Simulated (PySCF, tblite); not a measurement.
# C₃H₁₀GeO₂Si: geometry, infrared bands and NMR shifts

Wanted: the infrared bands and NMR shifts of C₃H₁₀GeO₂Si (`C=C([CH2][GeH3])O[SiH2]O`), by calculation.

Programs: tblite 0.8.0 and PySCF 2.14.0, with density-fitted response routines of our own. Each step states its level of theory. These are calculated values for one molecule in the gas phase, unless marked as measured. Atoms count from 0, in the outputs and in this text.

## (1) The starting structure

17 atoms, charge 0, multiplicity 1; geometry from: force field or distance geometry start.

Bonds of the start (Å): C0–C1 1.33, C1–C2 1.50, C2–Ge3 1.96, C1–O4 1.37, O4–Si5 1.74, Si5–O6 1.71, C0–H7 1.08, C0–H8 1.09, C2–H9 1.10, C2–H10 1.11, Ge3–H11 1.54, Ge3–H12 1.52, Ge3–H13 1.56, Si5–H14 1.48, Si5–H15 1.46, O6–H16 0.98.

## (2) Optimising the geometry with GFN2-xTB

Job settings and geometry (Å):

```
{"job": {"kind": "relax", "xc": "GFN2-xTB", "basis": "xTB"}, "charge": 0, "multiplicity": 1}
C     -0.235700    -0.919700     1.663500
C      0.164100    -0.666800     0.420700
C      1.629700    -0.758600     0.118300
Ge     2.151600     1.019600    -0.531100
O     -0.689200    -0.334800    -0.602100
Si    -2.360800    -0.103300    -0.174900
O     -2.418900     1.111000     1.029600
H     -1.273600    -0.871500     1.974400
H      0.514200    -1.176700     2.406700
H      2.131900    -0.934100     1.086200
H      1.834100    -1.557800    -0.624900
H      1.017800     1.979700    -0.121900
H      2.349200     0.944500    -2.039400
H      3.453900     1.399900     0.247600
H     -2.785500    -1.376800     0.437900
H     -3.188900     0.235900    -1.324300
H     -2.301000     2.021400     0.673400
```

Launch:

```
OMP_NUM_THREADS=1 python probes_run.py task.json out
```

One launch serves the whole session: the jobs run in the order shown.

The log of the run:

```text
step      E/eV     max force
  0    -635.48086    2.062
  1    -635.64645    1.306
  2    -635.77302    1.297
  3    -635.81332    0.668
  4    -635.86260    0.602
  5    -635.88481    0.658
  6    -635.94512    0.598
  7    -635.99702    0.522
  8    -636.03639    0.620
  9    -636.08048    0.504
 10    -636.11372    0.439
 11    -636.13584    0.305
 12    -636.14879    0.261
 13    -636.16352    0.317
 14    -636.18302    0.377
 15    -636.20150    0.396
 16    -636.21374    0.281
 17    -636.22203    0.231
 18    -636.22850    0.196
 19    -636.23400    0.195
 20    -636.23865    0.206
 21    -636.24185    0.157
 22    -636.24403    0.126
 23    -636.24575    0.097
 24    -636.24771    0.107
 25    -636.24978    0.143
 26    -636.25165    0.129
 27    -636.25296    0.082
 28    -636.25399    0.068
 29    -636.25498    0.066
 30    -636.25604    0.087
 31    -636.25704    0.087
 32    -636.25801    0.081
 33    -636.25899    0.071
 34    -636.25987    0.067
 35    -636.26044    0.054
 36    -636.26077    0.038
 37    -636.26108    0.044
 38    -636.26161    0.079
 39    -636.26249    0.109
 40    -636.26363    0.103
 41    -636.26456    0.084
 42    -636.26518    0.085
 43    -636.26582    0.075
 44    -636.26678    0.099
 45    -636.26800    0.096
 46    -636.26902    0.060
 47    -636.26966    0.070
 48    -636.27026    0.065
 49    -636.27101    0.072
 50    -636.27196    0.072
 51    -636.27298    0.072
 52    -636.27394    0.069
 53    -636.27487    0.077
 54    -636.27581    0.066
 55    -636.27680    0.073
 56    -636.27789    0.081
 57    -636.27920    0.094
 58    -636.28070    0.107
 59    -636.28231    0.106
 60    -636.28399    0.111
 61    -636.28575    0.109
 62    -636.28687    0.326
 63    -636.29002    0.156
 64    -636.29343    0.176
 65    -636.29812    0.283
 66    -636.30209    0.222
 67    -636.30486    0.173
 68    -636.30709    0.112
 69    -636.30898    0.175
 70    -636.31212    0.165
 71    -636.31474    0.134
 72    -636.31797    0.103
 73    -636.32072    0.186
 74    -636.32339    0.199
 75    -636.32617    0.162
 76    -636.32912    0.138
 77    -636.33183    0.130
 78    -636.33422    0.127
 79    -636.33665    0.122
 80    -636.33901    0.117
 81    -636.34054    0.084
 82    -636.34147    0.069
 83    -636.34211    0.064
 84    -636.34263    0.046
 85    -636.34306    0.042
 86    -636.34345    0.053
 87    -636.34386    0.059
 88    -636.34426    0.052
 89    -636.34464    0.063
 90    -636.34495    0.042
 91    -636.34521    0.048
 92    -636.34546    0.045
 93    -636.34569    0.041
 94    -636.34588    0.049
 95    -636.34601    0.033
 96    -636.34616    0.032
 97    -636.34634    0.039
 98    -636.34655    0.042
 99    -636.34671    0.035
100    -636.34680    0.026
101    -636.34688    0.020
102    -636.34698    0.030
103    -636.34711    0.036
104    -636.34726    0.033
105    -636.34737    0.028
106    -636.34747    0.034
107    -636.34757    0.036
108    -636.34768    0.039
109    -636.34778    0.024
110    -636.34787    0.022
111    -636.34792    0.027
112    -636.34796    0.018
113    -636.34801    0.015
114    -636.34809    0.020
115    -636.34818    0.031
116    -636.34830    0.035
117    -636.34841    0.033
118    -636.34852    0.022
119    -636.34862    0.029
120    -636.34875    0.031
121    -636.34890    0.027
122    -636.34903    0.030
123    -636.34914    0.023
124    -636.34923    0.024
125    -636.34935    0.032
126    -636.34952    0.033
127    -636.34969    0.050
128    -636.34982    0.026
129    -636.34992    0.024
130    -636.35000    0.025
131    -636.35012    0.026
132    -636.35030    0.039
133    -636.35057    0.045
134    -636.35085    0.038
135    -636.35103    0.032
136    -636.35112    0.022
137    -636.35116    0.018
138    -636.35120    0.016
139    -636.35124    0.012
140    -636.35127    0.014
141    -636.35131    0.017
142    -636.35134    0.018
143    -636.35138    0.014
144    -636.35141    0.019
145    -636.35145    0.022
146    -636.35149    0.021
147    -636.35154    0.026
148    -636.35159    0.024
149    -636.35164    0.017
150    -636.35168    0.018
151    -636.35173    0.020
152    -636.35179    0.025
153    -636.35187    0.025
154    -636.35197    0.022
155    -636.35210    0.026
156    -636.35225    0.031
157    -636.35239    0.038
158    -636.35249    0.032
159    -636.35256    0.022
160    -636.35261    0.015
161    -636.35267    0.015
162    -636.35271    0.013
163    -636.35274    0.009
```

Step by step: (not every step is listed)

```
step  energy from step 0 (eV)  largest force (eV/Å)
   0                   0.0000                2.0624
   1                  -0.1656                1.3065
   2                  -0.2922                1.2969
   3                  -0.3325                0.6678
   4                  -0.3817                0.6018
   5                  -0.4040                0.6583
   6                  -0.4643                0.5978
   7                  -0.5162                0.5224
   8                  -0.5555                0.6197
  23                  -0.7649                0.0969
  38                  -0.7808                0.0789
  53                  -0.7940                0.0774
  68                  -0.8262                0.1117
  83                  -0.8613                0.0645
  98                  -0.8657                0.0424
 113                  -0.8672                0.0153
 128                  -0.8690                0.0257
 143                  -0.8705                0.0145
 158                  -0.8716                0.0323
 159                  -0.8717                0.0218
 160                  -0.8718                0.0148
 161                  -0.8718                0.0152
 162                  -0.8718                0.0133
 163                  -0.8719                0.0091
```

Close pairs (by a distance rule), those that changed most:

```
   bond  before (Å)  after (Å)  change (Å)
 O4–Si5       1.741      1.639      -0.102
 Si5–O6       1.711      1.622      -0.089
Ge3–H13       1.564      1.504      -0.060
Ge3–H11       1.541      1.494      -0.047
Ge3–H12       1.523      1.490      -0.033
 O6–H16       0.985      0.954      -0.031
Si5–H14       1.476      1.453      -0.023
 C2–H10       1.110      1.093      -0.017
```

The next job starts from the end point, and lists it.

## (3) Infrared spectrum with GFN2-xTB

Job settings and geometry (Å):

```
{"job": {"kind": "ir", "xc": "GFN2-xTB", "basis": "xTB"}, "charge": 0, "multiplicity": 1}
C     -0.268414    -1.125952     1.913735
C      0.227392    -0.615238     0.798093
C      1.670047    -0.643652     0.409190
Ge     1.997292     0.917715    -0.758414
O     -0.515202     0.037721    -0.141612
Si    -2.138010     0.115160    -0.358501
O     -2.949455     0.813560     0.860331
H     -1.315641    -1.070006     2.149939
H      0.373204    -1.620496     2.619716
H      2.312009    -0.659758     1.288868
H      1.877131    -1.554370    -0.158870
H      1.492584     2.180676    -0.140435
H      1.389450     0.763215    -2.109727
H      3.477183     1.094281    -0.959825
H     -2.736954    -1.208631    -0.372665
H     -2.147848     0.898602    -1.582764
H     -2.751766     1.689203     1.182491
```

The log of the run:

```text
mode    cm-1     km/mol
  1      35.8      3.05
  2      44.9      0.41
  3      83.8      0.81
  4     104.0      1.50
  5     172.6     13.58
  6     185.0      1.65
  7     225.0     58.72
  8     290.0     80.17
  9     319.4     19.49
 10     446.3     37.66
 11     463.3     15.74
 12     481.1     17.30
 13     527.6     48.41
 14     563.0     86.76
 15     618.1     49.82
 16     645.8     27.71
 17     716.4      6.93
 18     740.5    123.30
 19     754.4     36.59
 20     763.3    180.20
 21     774.8    143.05
 22     780.0    497.05
 23     798.3    364.26
 24     843.8     20.97
 25     859.5    113.30
 26     876.9     86.20
 27     903.4    207.08
 28     941.0     44.73
 29    1016.4    143.37
 30    1093.7     19.55
 31    1178.2     34.12
 32    1243.1    215.17
 33    1396.8      5.52
 34    1434.3      3.24
 35    1713.8    126.18
 36    1964.9    246.92
 37    2053.3    454.22
 38    2097.3    438.55
 39    2338.6    349.24
 40    2349.6    120.36
 41    2930.5     31.15
 42    2986.3     26.02
 43    3121.8      7.77
 44    3156.1     33.88
 45    3662.7     16.58
```

Which atoms move in the most intense modes:

```
cm⁻¹  km/mol                                   atoms
 780   497.1  H12 26 %, H11 25 %, H13 21 %, H16 12 %
 798   364.3            H16 28 %, H15 13 %, H14 12 %
 903   207.1                       O6 47 %, Si5 34 %
1243   215.2                        C1 61 %, O4 15 %
1965   246.9                      H13 72 %, H11 17 %
2053   454.2            H11 60 %, H13 25 %, H12 13 %
2097   438.6                      H12 76 %, H11 22 %
2339   349.2                      H15 56 %, H14 39 %
```

## (4) Nuclear shieldings: PBE0/pcSseg-1

The job, as its differences from that of step 3:

```diff
@@ -1,2 +1,2 @@
-{"job": {"kind": "ir", "xc": "GFN2-xTB", "basis": "xTB"}, "charge": 0, "multiplicity": 1}
+{"job": {"kind": "nmr", "xc": "PBE0", "basis": "pcSseg-1"}, "charge": 0, "multiplicity": 1}
 C     -0.268414    -1.125952     1.913735
```

Level: GIAO PBE0/pcSseg-1 NMR shielding, non-relativistic, gas phase.

The log of the run:

```text
coarse grid: 64448 points
cycle   1  E = -2636.1856533760  dE =  2.213e-01  |g| = 1.228e+00  |ddm| = 3.826e+00
cycle   2  E = -2636.0217110479  dE =  1.639e-01  |g| = 1.517e+00  |ddm| = 1.702e+00
cycle   3  E = -2636.3650028426  dE = -3.433e-01  |g| = 1.825e-01  |ddm| = 1.168e+00
cycle   4  E = -2636.3700580229  dE = -5.055e-03  |g| = 6.569e-02  |ddm| = 1.439e-01
cycle   5  E = -2636.3706347024  dE = -5.767e-04  |g| = 1.382e-02  |ddm| = 5.292e-02
cycle   6  E = -2636.3706704312  dE = -3.573e-05  |g| = 7.044e-03  |ddm| = 1.752e-02
cycle   7  E = -2636.3706811107  dE = -1.068e-05  |g| = 8.067e-04  |ddm| = 5.746e-03
cycle   8  E = -2636.3706812146  dE = -1.039e-07  |g| = 3.923e-04  |ddm| = 8.316e-04
final grid: 134728 points
cycle   9  E = -2636.3706881620  dE = -9.504e-09  |g| = 5.509e-04  |ddm| = 1.771e-03
cycle  10  E = -2636.3706880956  dE =  6.636e-08  |g| = 8.129e-04  |ddm| = 8.554e-04
cycle  11  E = -2636.3706882200  dE = -1.244e-07  |g| = 4.621e-05  |ddm| = 5.107e-04
cycle  12  E = -2636.3706882205  dE = -5.030e-10  |g| = 4.981e-06  |ddm| = 4.222e-05
converged SCF energy = -2636.3706882205

GIAO shielding tensors (ppm)
atom      isotropic    diamagn.    paramagn.     s11        s22        s33       span
  0 C       93.148     256.514    -163.366      1.432    121.583    156.429    154.997
  1 C       21.571     252.323    -230.752    -94.631     59.089    100.255    194.887
  2 C      164.814     253.341     -88.527    136.487    160.585    197.370     60.883
  3 Ge    1573.620    2754.830   -1181.210   1503.844   1542.171   1674.846    171.002
  4 O      166.813     406.128    -239.315    102.845    156.136    241.459    138.614
  5 Si     387.888     881.684    -493.796    381.500    387.395    394.769     13.269
  6 O      283.351     388.879    -105.529    246.744    287.145    316.162     69.418
  7 H       26.958      32.595      -5.638     23.830     25.150     31.893      8.062
  8 H       27.232      31.174      -3.942     24.637     25.721     31.337      6.700
  9 H       29.656      31.120      -1.464     24.302     28.980     35.685     11.383
 10 H       29.169      30.661      -1.492     24.581     27.917     35.010     10.429
 11 H       28.159      30.034      -1.876     21.507     24.042     38.926     17.419
 12 H       28.002      30.073      -2.071     21.042     23.958     39.005     17.963
 13 H       28.278      28.767      -0.488     21.561     22.573     40.701     19.140
 14 H       26.933      30.424      -3.490     23.457     25.177     32.166      8.709
 15 H       26.950      31.097      -4.147     22.301     26.384     32.163      9.862
 16 H       29.556      32.831      -3.275     21.779     25.189     41.699     19.920
```

It took 44 s on 1 thread of Arm Neoverse V1, shared host; peak memory 0.84 GiB.

Shifts follow as δ = σ(reference) − σ, with reference shieldings (ppm) from runs at the same level and on the same kind of geometry: ¹H TMS 31.72, ¹³C TMS 186.9, ²⁹Si TMS 349.2, ¹⁷O H2O 336.1, ⁷³Ge GeMe4 1331. The references are single molecules in the gas phase, so shifts against H2O, NH3, PH3, H3PO4 or CFCl3 are not on the usual liquid scales and can be off by tens of ppm. Atoms listed in one row are averaged.

```
        atoms                                                  environment  σ (ppm)  δ (ppm)
           C1                                 alkene carbon bearing oxygen     21.6    165.4
           C0                β carbon of an enol-ether or enamine type C=C     93.1     93.8
           C2                                 allylic sp3 CH2 bonded to Ge    164.8     22.1
     H14, H15                          hydrogen on a silicon bonded to 2 O    26.94     4.78
           H7  hydrogen on a β carbon of an enol-ether or enamine type C=C    26.96     4.76
           H8  hydrogen on a β carbon of an enol-ether or enamine type C=C    27.23     4.49
H11, H12, H13                          hydrogen on a germanium bonded to C    28.15     3.57
      H9, H10                  hydrogen on an allylic sp3 CH2 bonded to Ge    29.41     2.30
          H16                           hydrogen on an oxygen bonded to Si    29.56     2.16
          Ge3                                   germanium bonded to C, 3 H     1574     -243
           O4                                       oxygen bonded to C, Si    166.8    169.3
           O6                                       oxygen bonded to Si, H    283.4     52.7
          Si5                                   silicon bonded to 2 O, 2 H    387.9    -38.7
```

The run also stored atomic charges by several schemes (e):

```
atoms  Mulliken    IAO  Hirshfeld  ESP fit
   C0     -0.17  -0.42      -0.15    -0.75
   C1      0.09   0.22       0.08     0.41
   C2     -0.45  -0.52      -0.15    -0.41
  Ge3      0.28   0.50       0.29     0.36
   O4     -0.65  -0.60      -0.18    -0.36
  Si5      1.00   1.20       0.46     0.77
   O6     -0.56  -0.79      -0.30    -0.71
```

Mayer bond orders: C0–C1 1.94, C1–C2 0.97, C2–Ge3 0.92, C1–O4 0.92, O4–Si5 0.90, Si5–O6 1.04.

## (5) Summary of results

| quantity | value |
| --- | --- |
| strongest single infrared mode (GFN2-xTB) | 780 cm⁻¹, 497 km/mol |
| zero-point energy (GFN2-xTB) | 72.5 kcal/mol |
| ¹³C shifts against TMS (PBE0/pcSseg-1) | 165.4, 93.8, 22.1 ppm |
| ¹H shifts against TMS (PBE0/pcSseg-1, means over atoms taken as alike) | 4.78, 4.76, 4.49, 3.57, 2.30, 2.16 ppm |
| ⁷³Ge shifts against GeMe4 (PBE0/pcSseg-1) | -243 ppm |
| ¹⁷O shifts against H2O (PBE0/pcSseg-1) | 169.3, 52.7 ppm |
| ²⁹Si shifts against TMS (PBE0/pcSseg-1) | -38.7 ppm |

What this shows: The optimisation took 163 steps and gained 0.872 eV; among the close pairs (by a distance rule), O4–Si5 changed most, from 1.741 to 1.639 Å. All 45 modes are real, so the xTB geometry is a minimum. The strongest single mode, at 780 cm⁻¹, is spread over several atoms, H12, H11, H13, H16 among them. Unscaled tight-binding wavenumbers are off by several per cent, some by more. Its intensities can rank the bands wrongly. The most deshielded carbon is C1 (alkene carbon bearing oxygen), at 165.4 ppm: an sp2 carbon further deshielded by the attached heteroatom. At PBE0/pcSseg-1: Shielding is most anisotropic at C1 (span 195 ppm, paramagnetic term -231 ppm). Spin-orbit coupling is left out, which matters for shieldings and couplings at and beside the heavy atoms.
